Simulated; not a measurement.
**Ag2Ge2As: from the start to rest**

The start is Ag2Ge2As, a structure type of another compound, with these elements put in. Where does it settle when we relax cell and atoms, and what is it like there?

Computed, not measured: unnamed code, DFT, r2SCAN, no spin polarisation, plane waves, PAW.

## 1. The system as given

Symmetry: I4/mmm, No. 139, tetragonal system. Conventional cell: a = 4.363 Å, b = 4.363 Å, c = 10.183 Å, α = 90.00°, β = 90.00°, γ = 90.00°. Ge (site symmetry 4mm) is surrounded by 1 Ge at 2.44 Å and 4 Ag at 2.55 Å and 4 As at 3.32 Å. Ag (site symmetry -4m2) has 4 Ge at 2.55 Å and 4 Ag at 3.09 Å and 4 As at 3.35 Å as nearest neighbours. As (site symmetry 4/mmm) is surrounded by 8 Ge at 3.32 Å and 8 Ag at 3.35 Å.

Coordinates:

```
Ge Ag As
1.0
     0.00000    4.36295    0.00000
     4.36295    0.00000    0.00000
     2.18147    2.18147   -5.09170
Ge Ag As
2 2 1
Direct
  0.38000 0.38000 0.24000
  0.62000 0.62000 0.76000
  0.75000 0.25000 0.50000
  0.25000 0.75000 0.50000
  0.00000 0.00000 0.00000
```

It starts from an earlier solution of the starting cell (checkpoint.read).

## 2. The walk to rest

Input file input.yaml:

```yaml
crystal:
  lattice:
    - [0.0, 4.36295, 0.0]
    - [4.36295, 0.0, 0.0]
    - [2.181475, 2.181475, -5.091696]
  atoms:
    - { symbol: Ge, position: [0.38, 0.38, 0.24] }
    - { symbol: Ge, position: [0.62, 0.62, 0.76] }
    - { symbol: Ag, position: [0.75, 0.25, 0.5] }
    - { symbol: Ag, position: [0.25, 0.75, 0.5] }
    - { symbol: As, position: [0.0, 0.0, 0.0] }
  symmetry: { tolerance: 0.0003 }
kpoints:
  mp_grid: { grid: [7, 7, 7], shift: [0, 0, 0] }
magnetization:
  spin_polarized: false
scf:
  occupations: { method: fermi_dirac }
  lower_state_search: "off"
hamiltonian:
  pseudopotentials: { kind: paw }
  xc: r2scan
basis:
  ecutwfc: 500
  fft_grid_basis: typed
relax:
  max_steps: 40
  cell: { p_target: 0.0 }
  f_tol: 0.03
output:
  forces: true
  stress: true
  eigenvalues: true
  bader: true
  populations: true
  elf: true
  write_potential: true
  volumetric_format: npy
  dos:
    e_range: [-12, 8]
    de: 0.05
    projected: { site_lists: { Ag: [Ag], As: [As], Ge: [Ge] } }
  write_density: true
checkpoint:
  read: saved_state
```

Started as:

```bash
$ dft run input.yaml --threads 2 --pin off --max-ram 2560MiB --backend cpu --events-out ev --progress --plain --runs-dir out
```

Standard output (excerpt; [...] marks lines left out):

```text
Warning: RAYON_NUM_THREADS=2 ignored (pool sized by the plan → 2); use --threads N
[...]
Pseudopotentials: kind: paw
Pseudopotential: Ge, paw, valence charge 14, recommended cutoff 500 eV (meta_gga), Ge.paw
Pseudopotential: Ag, paw, valence charge 19, recommended cutoff 500 eV (meta_gga), Ag.paw
Pseudopotential: As, paw, valence charge 15, recommended cutoff 500 eV (meta_gga), As.paw
Functional definition: r2SCAN
[...]
Crystal: 5 atoms, lattice volume = 96.922 Å³
Basis set: ecut = 500 eV, 2459 PW (Γ), exchange–correlation on 128×128×180 points (64 copies of the dense FFT grid, shifted against one another)
Bands: 49, of which v1, the nominal top of the filled ones, is band 41 counted from 1 (40 counted from 0)
Symmetry: 16 space group operations
Space group: I4/mmm (ITA 139), of the structure as read, at distance tolerance 1.4e-3 Å
k-points: 40 of 343
[...]
SCF iter   1: F=-28675.526804 eV  HF=-28675.526431 eV  |F-HF|=3.73e-4  |Δ(HF+E_count)|=         —  Δρ=1.22e-3  dr2=3.00e-3  dr2_τ=7.07e-4  ethr=3.61e-6  ⟨swp⟩=2.0  Hψ=9848  notcnv=0
[...]
relax step   1: F+E_penalty+E_count = -28675.52884681 eV  Δ(F+E_penalty+E_count) = +0.000e0 eV  max|allowed force component| = 1.326e0 eV/Å  Δτ_max = 0.0000 Å  P = +3.962 GPa  Ω = 96.922 Å³  (7 SCF iters, dr2 threshold 1.00e-7 eV, accepted)
[...]
relax step   3: F+E_penalty+E_count = -28675.97410783 eV  Δ(F+E_penalty+E_count) = -1.698e-1 eV  max|allowed force component| = 4.743e-1 eV/Å  Δτ_max = 0.0821 Å  P = -0.241 GPa  Ω = 99.580 Å³  energy of the carried Pulay correction = -9.397e-4 eV  (8 SCF iters, dr2 threshold 5.00e-7 eV, accepted)
[...]
relax step   4: F+E_penalty+E_count = -28676.04404926 eV  Δ(F+E_penalty+E_count) = -6.994e-2 eV  max|allowed force component| = 3.235e-1 eV/Å  Δτ_max = 0.0329 Å  P = -0.127 GPa  Ω = 98.451 Å³  energy of the carried Pulay correction = -5.436e-4 eV  (8 SCF iters, dr2 threshold 5.00e-7 eV, accepted)
[...]
SCF iter   5: F=-28676.049218 eV  HF=-28676.049219 eV  |F-HF|=6.05e-7  |Δ(HF+E_count)|=   1.65e-7  Δρ=3.17e-5  dr2=1.42e-6  dr2_τ=2.77e-8  ethr=7.12e-9  ⟨swp⟩=2.0  Hψ=2177  notcnv=0
```

## 3. More of the same log

Output, continued:

```text
SCF iter   6: F=-28676.049218 eV  HF=-28676.049219 eV  |F-HF|=1.63e-7  |Δ(HF+E_count)|=   3.69e-8  Δρ=1.18e-5  dr2=2.33e-7  dr2_τ=1.71e-9  ethr=6.17e-10  ⟨swp⟩=9.8  Hψ=14207  notcnv=0
SCF 5 converged in 6 iterations: F = -28676.049218 eV  dr2 = 2.33e-7
relax step   5: F+E_penalty+E_count = -28676.04921838 eV  Δ(F+E_penalty+E_count) = -5.169e-3 eV  max|allowed force component| = 2.829e-2 eV/Å  Δτ_max = 0.0107 Å  P = -0.184 GPa  Ω = 98.373 Å³  energy of the carried Pulay correction = -5.161e-4 eV  (6 SCF iters, dr2 threshold 5.00e-7 eV, accepted)
Crystal: 5 atoms, lattice volume = 97.977 Å³
Basis set: ecut = 500 eV, 2477 PW (Γ), exchange–correlation on 128×128×180 points (64 copies of the dense FFT grid, shifted against one another)
iter 1 solved again at ethr=1.35e-7 eV; its pass at ethr=3.10e-3 eV (dr2=1.09e-4 eV) is discarded
SCF iter   1: F=-28676.049357 eV  HF=-28676.047853 eV  |F-HF|=1.50e-3  |Δ(HF+E_count)|=         —  Δρ=3.80e-4  dr2=1.46e-4  dr2_τ=1.20e-3  ethr=1.35e-7  ⟨swp⟩=3.3  Hψ=9197  notcnv=0
preconditioner: auto → Kerker (q_TF=auto, 2.643 Å⁻¹)  [metal: Δε(μ)=0.015 eV  Ē_g=16.916 eV  σ=0.100 eV  W_gap=0.04  n_scr=32 (ndim 8)  ℏωp=27.8 eV  f_vac=0.000  D(μ)=2.07/eV (n_scr^D=10)]
SCF iter   2: F=-28676.049533 eV  HF=-28676.049546 eV  |F-HF|=1.22e-5  |Δ(HF+E_count)|=   1.69e-3  Δρ=1.74e-4  dr2=2.67e-5  dr2_τ=1.73e-6  ethr=1.35e-7  ⟨swp⟩=2.0  Hψ=3769  notcnv=0
SCF iter   3: F=-28676.049533 eV  HF=-28676.049538 eV  |F-HF|=5.17e-6  |Δ(HF+E_count)|=   7.67e-6  Δρ=1.11e-4  dr2=1.33e-5  dr2_τ=2.43e-7  ethr=3.30e-8  ⟨swp⟩=1.0  Hψ=1960  notcnv=0
SCF iter   4: F=-28676.049538 eV  HF=-28676.049538 eV  |F-HF|=5.58e-7  |Δ(HF+E_count)|=   2.57e-7  Δρ=1.96e-5  dr2=4.93e-7  dr2_τ=1.99e-8  ethr=1.64e-8  ⟨swp⟩=2.0  Hψ=3259  notcnv=0
SCF iter   5: F=-28676.049538 eV  HF=-28676.049538 eV  |F-HF|=1.52e-7  |Δ(HF+E_count)|=   1.57e-7  Δρ=1.62e-5  dr2=3.24e-7  dr2_τ=5.31e-9  ethr=1.11e-10  ⟨swp⟩=9.6  Hψ=14239  notcnv=0
SCF iter   6: F=-28676.049538 eV  HF=-28676.049538 eV  |F-HF|=7.01e-9  |Δ(HF+E_count)|=   9.02e-9  Δρ=5.50e-6  dr2=3.67e-8  dr2_τ=1.39e-9  ethr=1.11e-10  ⟨swp⟩=6.1  Hψ=12938  notcnv=0
SCF 6 converged in 6 iterations: F = -28676.049538 eV  dr2 = 3.67e-8
relax step   6: F+E_penalty+E_count = -28676.04953813 eV  Δ(F+E_penalty+E_count) = -3.198e-4 eV  max|allowed force component| = 2.862e-3 eV/Å  Δτ_max = 0.0024 Å  P = +0.109 GPa  Ω = 97.977 Å³  energy of the carried Pulay correction = -3.759e-4 eV  (6 SCF iters, dr2 threshold 8.96e-8 eV, accepted)
Crystal: 5 atoms, lattice volume = 98.114 Å³
iter 1 solved again at ethr=2.14e-8 eV; its pass at ethr=3.10e-3 eV (dr2=1.73e-5 eV) is discarded
SCF iter   1: F=-28676.049515 eV  HF=-28676.049378 eV  |F-HF|=1.38e-4  |Δ(HF+E_count)|=         —  Δρ=1.39e-4  dr2=2.21e-5  dr2_τ=1.10e-4  ethr=2.14e-8  ⟨swp⟩=2.6  Hψ=8203  notcnv=0
preconditioner: auto → Kerker (q_TF=auto, 2.643 Å⁻¹)  [metal: Δε(μ)=0.032 eV  Ē_g=16.908 eV  σ=0.100 eV  W_gap=0.08  n_scr=32 (ndim 8)  ℏωp=27.8 eV  f_vac=0.000  D(μ)=2.07/eV (n_scr^D=10)]
SCF iter   2: F=-28676.049536 eV  HF=-28676.049537 eV  |F-HF|=1.37e-6  |Δ(HF+E_count)|=   1.60e-4  Δρ=5.20e-5  dr2=2.65e-6  dr2_τ=2.45e-7  ethr=2.14e-8  ⟨swp⟩=2.0  Hψ=3597  notcnv=0
SCF iter   3: F=-28676.049537 eV  HF=-28676.049537 eV  |F-HF|=5.95e-7  |Δ(HF+E_count)|=   1.47e-7  Δρ=3.16e-5  dr2=1.28e-6  dr2_τ=3.08e-8  ethr=3.27e-9  ⟨swp⟩=1.0  Hψ=1960  notcnv=0
SCF iter   4: F=-28676.049537 eV  HF=-28676.049537 eV  |F-HF|=6.33e-8  |Δ(HF+E_count)|=   5.11e-8  Δρ=5.37e-6  dr2=4.50e-8  dr2_τ=1.61e-9  ethr=1.58e-9  ⟨swp⟩=2.0  Hψ=3363  notcnv=0
SCF iter   5: F=-28676.049537 eV  HF=-28676.049537 eV  |F-HF|=8.77e-9  |Δ(HF+E_count)|=   2.12e-8  Δρ=3.89e-6  dr2=2.15e-8  dr2_τ=4.79e-10  ethr=4.12e-11  ⟨swp⟩=7.7  Hψ=12027  notcnv=0
SCF 7 converged in 5 iterations: F = -28676.049537 eV  dr2 = 2.15e-8
relax step   7: F+E_penalty+E_count = -28676.04953714 eV  Δ(F+E_penalty+E_count) = +9.952e-7 eV  max|allowed force component| = 8.751e-4 eV/Å  Δτ_max = 0.0003 Å  P = +0.003 GPa  Ω = 98.114 Å³  energy of the carried Pulay correction = -4.246e-4 eV  (5 SCF iters, dr2 threshold 3.34e-8 eV, accepted)
Basis set: ecut = 500 eV, 2477 PW (Γ), exchange–correlation on 120×120×192 points (64 copies of the dense FFT grid, shifted against one another)
Initial wavefunctions: pseudopotential atomic-orbital guess (no wavefunctions were taken with the density)
iter 1 solved again at ethr=7.93e-8 eV; its pass at ethr=3.10e-3 eV (dr2=6.42e-5 eV) is discarded
SCF iter   1: F=-28676.052552 eV  HF=-28676.049655 eV  |F-HF|=2.90e-3  |Δ(HF+E_count)|=         —  Δρ=7.99e-4  dr2=2.62e-5  dr2_τ=1.25e-4  ethr=7.93e-8  ⟨swp⟩=3.1  Hψ=11566  notcnv=0
preconditioner: auto → Kerker (q_TF=auto, 2.643 Å⁻¹)  [metal: Δε(μ)=0.030 eV  Ē_g=16.907 eV  σ=0.100 eV  W_gap=0.07  n_scr=32 (ndim 8)  ℏωp=27.8 eV  f_vac=0.000  D(μ)=2.07/eV (n_scr^D=10)]
SCF iter   2: F=-28676.052567 eV  HF=-28676.051809 eV  |F-HF|=7.57e-4  |Δ(HF+E_count)|=   2.15e-3  Δρ=4.07e-4  dr2=6.94e-6  dr2_τ=3.04e-5  ethr=3.23e-8  ⟨swp⟩=2.0  Hψ=3229  notcnv=0
SCF iter   3: F=-28676.052560 eV  HF=-28676.052556 eV  |F-HF|=3.84e-6  |Δ(HF+E_count)|=   7.47e-4  Δρ=3.20e-5  dr2=8.27e-8  dr2_τ=1.99e-7  ethr=8.57e-9  ⟨swp⟩=2.0  Hψ=3080  notcnv=0
SCF iter   4: F=-28676.052560 eV  HF=-28676.052560 eV  |F-HF|=4.73e-8  |Δ(HF+E_count)|=   3.94e-6  Δρ=6.59e-6  dr2=1.86e-8  dr2_τ=4.85e-9  ethr=1.02e-10  ⟨swp⟩=2.0  Hψ=3497  notcnv=0
SCF iter   5: F=-28676.052560 eV  HF=-28676.052560 eV  |F-HF|=4.01e-9  |Δ(HF+E_count)|=   5.09e-8  Δρ=2.11e-6  dr2=3.25e-9  dr2_τ=3.82e-10  ethr=2.30e-11  ⟨swp⟩=2.0  Hψ=3408  notcnv=0
SCF iter   6: F=-28676.052560 eV  HF=-28676.052560 eV  |F-HF|=8.00e-11  |Δ(HF+E_count)|=   4.85e-9  Δρ=4.85e-7  dr2=3.90e-10  dr2_τ=1.70e-11  ethr=4.01e-12  ⟨swp⟩=2.0  Hψ=3067  notcnv=0
SCF iter   7: F=-28676.052560 eV  HF=-28676.052560 eV  |F-HF|=4.00e-11  |Δ(HF+E_count)|=  2.69e-10  Δρ=1.83e-7  dr2=5.65e-11  dr2_τ=2.93e-12  ethr=1.00e-12  ⟨swp⟩=6.1  Hψ=8451  notcnv=0
SCF iter   8: F=-28676.052560 eV  HF=-28676.052560 eV  |F-HF|=7.28e-12  |Δ(HF+E_count)|=  7.28e-12  Δρ=8.61e-8  dr2=1.27e-11  dr2_τ=5.04e-13  ethr=1.00e-12  ⟨swp⟩=5.0  Hψ=7955  notcnv=0
SCF 8 converged in 8 iterations: F = -28676.052560 eV  dr2 = 1.27e-11
relax step   8: F+E_penalty+E_count = -28676.05256017 eV  Δ(F+E_penalty+E_count) = -3.023e-3 eV  max|allowed force component| = 1.074e-3 eV/Å  Δτ_max = 0.0000 Å  P = +0.002 GPa  Ω = 98.114 Å³  stress off target by 4.24e-2 GPa  SCF on the basis re-selected at this cell (its energy is not comparable with the rows above)  (8 SCF iters)
basis re-selected at this cell: Δ(F+E_penalty+E_count) = -3.023e-3 eV, ΔP = -0.001 GPa vs the last step (what re-selecting the basis moved, of the pressure what is left beyond the Pulay correction that the steps carried, after the strain that the cell walked since its last selection, with what the two solves' SCF thresholds leave and, on support functions, any second-order correction that the steps lacked; it is no measure of the basis error at this ecutwfc). The dense FFT grid was sized anew with the basis: this SCF ran on 30×30×48 points, the steps before it on 32×32×45, so part of this shift can come from that change (see relax.cell in the input reference). This SCF's stress stands 4.24e-2 GPa from its target on what of the cell is left free (relax.cell.stress_tol is 5.00e-2 GPa) and its largest allowed force component is 1.07e-3 eV/Å (relax.f_tol is 3.00e-2 eV/Å): within both
SCF converged after 8 iterations
Free energy (F): -28676.052560 eV
Harris-Foulkes:  -28676.052560 eV  (|F-HF|=7.28e-12)
Internal energy: -28675.985997 eV  (E = F + TS)
E sigma→0 (E₀):  -28676.019279 eV
Entropy (-TS):   -0.066563 eV (-13.313 meV/atom)
Fermi energy:    12.411874 eV
--- Per-component energies (eV) ---
  E_band       = -1135.394155
  E_kinetic    = 1376.925255
  E_local      = -11412.047179  (includes V_loc(G=0)·N_el)
  E_nonlocal   = 328.289504
  E_hartree    = 5270.757879
  E_xc         = -567.466925
  E_vxc        = -744.429985  (∫ρ·V_xc dr)
  E_paw        = -13755.497833  (= ΣΔE_a)
  E_vpaw       = -1276.074076  (= ΣTr[D̂ρ^β])
  E_aug_tail   = 0.000147  (compensation charges beyond the density's cutoff)
  E_vtau       = 50.426517  (kinetic-family band-sum trace: ∫τ·v_τ [+ j·A + Jᵃ·Aᵃ] dr)
  E_ewald      = -9912.299283
  E_core_change = -4.647561  (= ΣΔE_core)
  E_smearing   = -0.066563  (= −TS)
  E_closure    = -0.000000  (closes the sum)
  Σ components = -28676.052560   (vs F -28676.052560, Δ=0.00e0)
--- Forces (eV/Å), atoms counted from 1 ---
  atom   1  Ge    -0.00000000     0.00000000     0.00107400
  atom   2  Ge     0.00000000     0.00000000    -0.00107400
  atom   3  Ag     0.00000000     0.00000000     0.00000000
  atom   4  Ag    -0.00000000     0.00000000    -0.00000000
  atom   5  As    -0.00000000    -0.00000000     0.00000000
  max |Σ_I F_I| component: 1.73e-18 eV/Å
--- Stress (GPa, compression-positive) ---
       -0.018135       0.000000      -0.000000
        0.000000      -0.018135      -0.000000
       -0.000000      -0.000000       0.042418
  P = ⅓ Tr σ = 0.0020 GPa (0.020 kbar)
--- Band table (eV; the first three rows and the last of 40) ---
  k-point 0: bands = ["-82.8021", "-82.7903", "-45.4668", "-45.4668", "-45.4070", "-45.3911", "-45.3865", "-45.3865", "-24.2142", "-24.2116", "-24.2116", "-24.2073", "-24.2062", "-13.2691", "-13.1701", "-13.1701", "-13.1469", "-13.1373", "-13.1323", "-13.1207", "-13.0458", "-13.0458", "-12.9593", "-0.6571", "3.6222", "3.9435", "5.8729", "5.9175", "6.2085", "6.2085", "6.4075", "7.5586", "7.5586", "7.6466", "8.0149", "8.0830", "8.7528", "10.5000", "10.5000", "12.6193", "12.6200", "12.6200", "15.9735", "16.4006", "16.4006", "17.5533", "17.7460", "18.7904", "21.0078"]
  k-point 1: bands = ["-82.8021", "-82.7903", "-45.4668", "-45.4668", "-45.4070", "-45.3911", "-45.3865", "-45.3865", "-24.2142", "-24.2116", "-24.2116", "-24.2073", "-24.2062", "-13.2691", "-13.1700", "-13.1700", "-13.1472", "-13.1372", "-13.1320", "-13.1208", "-13.0460", "-13.0460", "-12.9593", "-0.6139", "3.3373", "3.9943", "5.8731", "5.9761", "6.2371", "6.2371", "6.3893", "7.5529", "7.5529", "7.6405", "8.0830", "8.4435", "8.7528", "10.2540", "10.2540", "12.5486", "13.0121", "13.0121", "15.9523", "16.3758", "16.3758", "16.6383", "17.7400", "19.3014", "20.4746"]
  k-point 2: bands = ["-82.8022", "-82.7903", "-45.4668", "-45.4668", "-45.4070", "-45.3911", "-45.3865", "-45.3865", "-24.2142", "-24.2116", "-24.2116", "-24.2073", "-24.2062", "-13.2691", "-13.1699", "-13.1699", "-13.1479", "-13.1370", "-13.1313", "-13.1211", "-13.0461", "-13.0461", "-12.9593", "-0.5075", "2.8679", "3.9873", "5.8733", "6.1160", "6.3061", "6.3061", "6.3629", "7.5381", "7.5381", "7.6268", "8.0830", "8.7528", "9.4841", "9.8423", "9.8423", "12.3829", "13.8557", "13.8557", "14.9873", "15.9139", "16.2271", "16.2271", "18.2385", "19.0343", "19.5568"]
  k-point 39: bands = ["-82.7965", "-82.7959", "-45.4749", "-45.4710", "-45.3993", "-45.3985", "-45.3839", "-45.3799", "-24.2137", "-24.2118", "-24.2118", "-24.2079", "-24.2048", "-13.2667", "-13.1722", "-13.1704", "-13.1412", "-13.1412", "-13.1262", "-13.1234", "-13.0476", "-13.0457", "-12.9558", "1.7706", "2.0501", "3.9961", "5.9399", "6.2092", "6.4161", "6.8123", "7.0201", "7.0698", "7.1878", "7.5215", "7.7633", "7.8988", "7.9385", "8.9070", "9.6614", "10.4192", "11.0370", "12.6296", "13.9483", "15.2637", "16.0740", "18.0690", "19.0238", "19.8045", "21.7240"]
--- Relaxed structure (7 steps of the walk, 7 accepted, 1 SCFs on fresh bases) ---
  F+E_penalty+E_count = -28676.05256017 eV   max|allowed force component| = 1.074e-3 eV/Å   (the final SCF, on the basis selected at the relaxed cell)
  cell:  # Å, volume = 98.1142 Å³
    - [0.0, 4.090755853181632, 0.0]
    - [4.090755853181632, 0.0, 0.0]
    - [2.045377926590816, 2.045377926590816, -5.863063752166022]
  atoms:
    - { symbol: Ge, position: [0.3988202069005747, 0.3988202069005747, 0.2023595861988506] }
    - { symbol: Ge, position: [0.6011797930994253, 0.6011797930994253, 0.7976404138011495] }
    - { symbol: Ag, position: [0.75, 0.24999999999999994, 0.5000000000000001] }
    - { symbol: Ag, position: [0.24999999999999994, 0.75, 0.5000000000000001] }
    - { symbol: As, position: [-2.725572738006052e-19, -2.7255727380060505e-19, 5.451145476012104e-19] }
--- Löwdin populations: 5 sites ---
  site symbol       q [e]
     0     Ge     14.3612
     1     Ge     14.3612
     2     Ag     18.4428
     3     Ag     18.4428
     4     As     15.1199
  spilling = 0.003359 (of n_electrons = 81.000000)
--- Bader charges: 5 sites ---
  site symbol  charge [e]  shift [e]
     0     Ge      0.1004     0.0000
     1     Ge      0.1005     0.0000
     2     Ag      0.0281     0.0000
     3     Ag      0.0281     0.0000
     4     As     -0.2572     0.0000
  estimated error of the sums over rays = 5.7e-4 e
```

Wall time 2.4 min (2 threads of Arm Neoverse V1, shared host); peak memory 0.71 GiB.

Step by step:

```csv
step,energy from step 1 (eV/cell),largest force component (eV/Å),pressure (GPa),volume (Å³)
1,0.0000,1.3255,3.96,96.92
2,-0.2754,0.4345,-0.07,100.48
3,-0.4453,0.4743,-0.24,99.58
4,-0.5152,0.3235,-0.13,98.45
5,-0.5204,0.0283,-0.18,98.37
6,-0.5207,0.0029,0.11,97.98
7,-0.5207,0.0009,0.00,98.11
8,-0.5237,0.0011,0.00,98.11
```

Step 1 is the start. Step 8 repeats the geometry before on a plane-wave basis chosen anew for that cell, so the energy can jump there without any move; the table keeps such jumps.

| input's cell | before | after | change |
| --- | --- | --- | --- |
| a (Å) | 4.363 | 4.091 | -6.2 % |
| b (Å) | 4.363 | 4.091 | -6.2 % |
| c (Å) | 5.953 | 6.538 | +9.8 % |
| α (°) | 68.50 | 71.77 | +3.26° |
| β (°) | 68.50 | 71.77 | +3.26° |
| volume (Å³/atom) | 19.38 | 19.62 | +1.2 % |

The largest move, 0.22 Å, apart from the change of the cell, is shared by several atoms, Ge1 among them.

## 4. Density of states

States per cell by energy window, from dos.tsv and pdos.tsv (tetrahedra; eV from the Fermi level):

```csv
from,to,total,Ag s,Ag d,As p,Ge s,Ge p
-4.5,-4.0,1.41,0.06,1.01,0.07,0.06,0.18
-4.0,-3.5,1.12,0.07,0.50,0.18,0.05,0.29
-3.5,-3.0,1.19,0.07,0.34,0.27,0.06,0.40
-3.0,-2.5,1.30,0.06,0.23,0.36,0.08,0.51
-2.5,-2.0,0.95,0.03,0.13,0.29,0.07,0.39
-2.0,-1.5,1.02,0.03,0.12,0.32,0.08,0.42
-1.5,-1.0,1.11,0.05,0.15,0.34,0.08,0.44
-1.0,-0.5,1.03,0.06,0.10,0.39,0.07,0.37
-0.5,0.0,0.75,0.08,0.06,0.27,0.05,0.26
0.0,0.5,0.99,0.10,0.05,0.40,0.08,0.29
0.5,1.0,1.11,0.10,0.06,0.32,0.08,0.48
1.0,1.5,1.33,0.12,0.05,0.40,0.09,0.54
1.5,2.0,0.97,0.11,0.04,0.29,0.06,0.40
2.0,2.5,1.31,0.10,0.04,0.37,0.06,0.61
2.5,3.0,1.16,0.07,0.04,0.27,0.06,0.58
3.0,3.5,1.54,0.09,0.04,0.35,0.09,0.75
```

## 5. Atomic charges

Gathered by element (positive charge: electrons given up): Löwdin charges also hold the electrons that the projection spills.

```csv
element,atoms,Bader charge (e),Bader volume (Å³),Löwdin charge (e)
Ge,2,+0.10,18.1,-0.36
Ag,2,+0.03,18.4,+0.56
As,1,-0.26,25.1,-0.12
```

The Löwdin projection spills 0.3 % of the electrons and depends on the orbitals chosen; where it disagrees with Bader's partition, neither is an observable.

## 6. Maps of the fields

Maps in the plane spanned by a and b at height 0.202 along c (axes of the input's cell), one cell: a runs left to right (12 points from zero), b bottom to top (12 points), 90° apart. Near the nuclei they are pseudo-fields.

Valence density. Ten steps from '0' (0.08 e/Å³) to '9' (50.00 e/Å³), finer at the low end (step k begins (100^(k/10) - 1)/99 of the way up):
```
000000000000
000000000000
000000000000
000000000000
000112100000
000256310000
001389620000
000268510000
000123210000
000001000000
000000000000
000000000000
```

ELF. Values, 12 rows by 12 columns:
```
0.58 0.44 0.24 0.14 0.12 0.12 0.12 0.17 0.32 0.52 0.60 0.61
0.56 0.42 0.23 0.15 0.15 0.15 0.15 0.17 0.30 0.49 0.58 0.60
0.46 0.33 0.25 0.26 0.31 0.32 0.29 0.24 0.27 0.39 0.49 0.52
0.29 0.27 0.34 0.42 0.42 0.41 0.43 0.40 0.30 0.27 0.30 0.32
0.19 0.30 0.43 0.39 0.36 0.34 0.38 0.41 0.40 0.24 0.17 0.17
0.19 0.38 0.40 0.33 0.11 0.06 0.20 0.38 0.43 0.29 0.15 0.12
0.21 0.41 0.38 0.23 0.01 0.11 0.06 0.34 0.41 0.32 0.15 0.12
0.20 0.40 0.39 0.28 0.04 0.01 0.11 0.36 0.42 0.31 0.15 0.12
0.19 0.34 0.42 0.38 0.28 0.23 0.33 0.39 0.42 0.26 0.15 0.14
0.23 0.28 0.39 0.42 0.39 0.38 0.40 0.43 0.34 0.25 0.23 0.24
0.39 0.30 0.28 0.34 0.40 0.41 0.38 0.30 0.27 0.33 0.42 0.44
0.53 0.39 0.23 0.19 0.20 0.21 0.19 0.19 0.29 0.46 0.56 0.58
```

Atoms within 0.2 Å of the plane, in fractions of a and b: Ge at (0.40, 0.40).

Along short contacts, where the density is least:

```csv
contact,length (Å),minimum at (fraction),density (e/Å³),ELF
Ge1–Ge2,2.373,0.50,0.546,0.71
Ge1–Ag3,2.689,0.50,0.305,0.29
Ag3–Ag4,2.893,0.50,0.208,0.14
```

(Continued in part 2 of 2.)
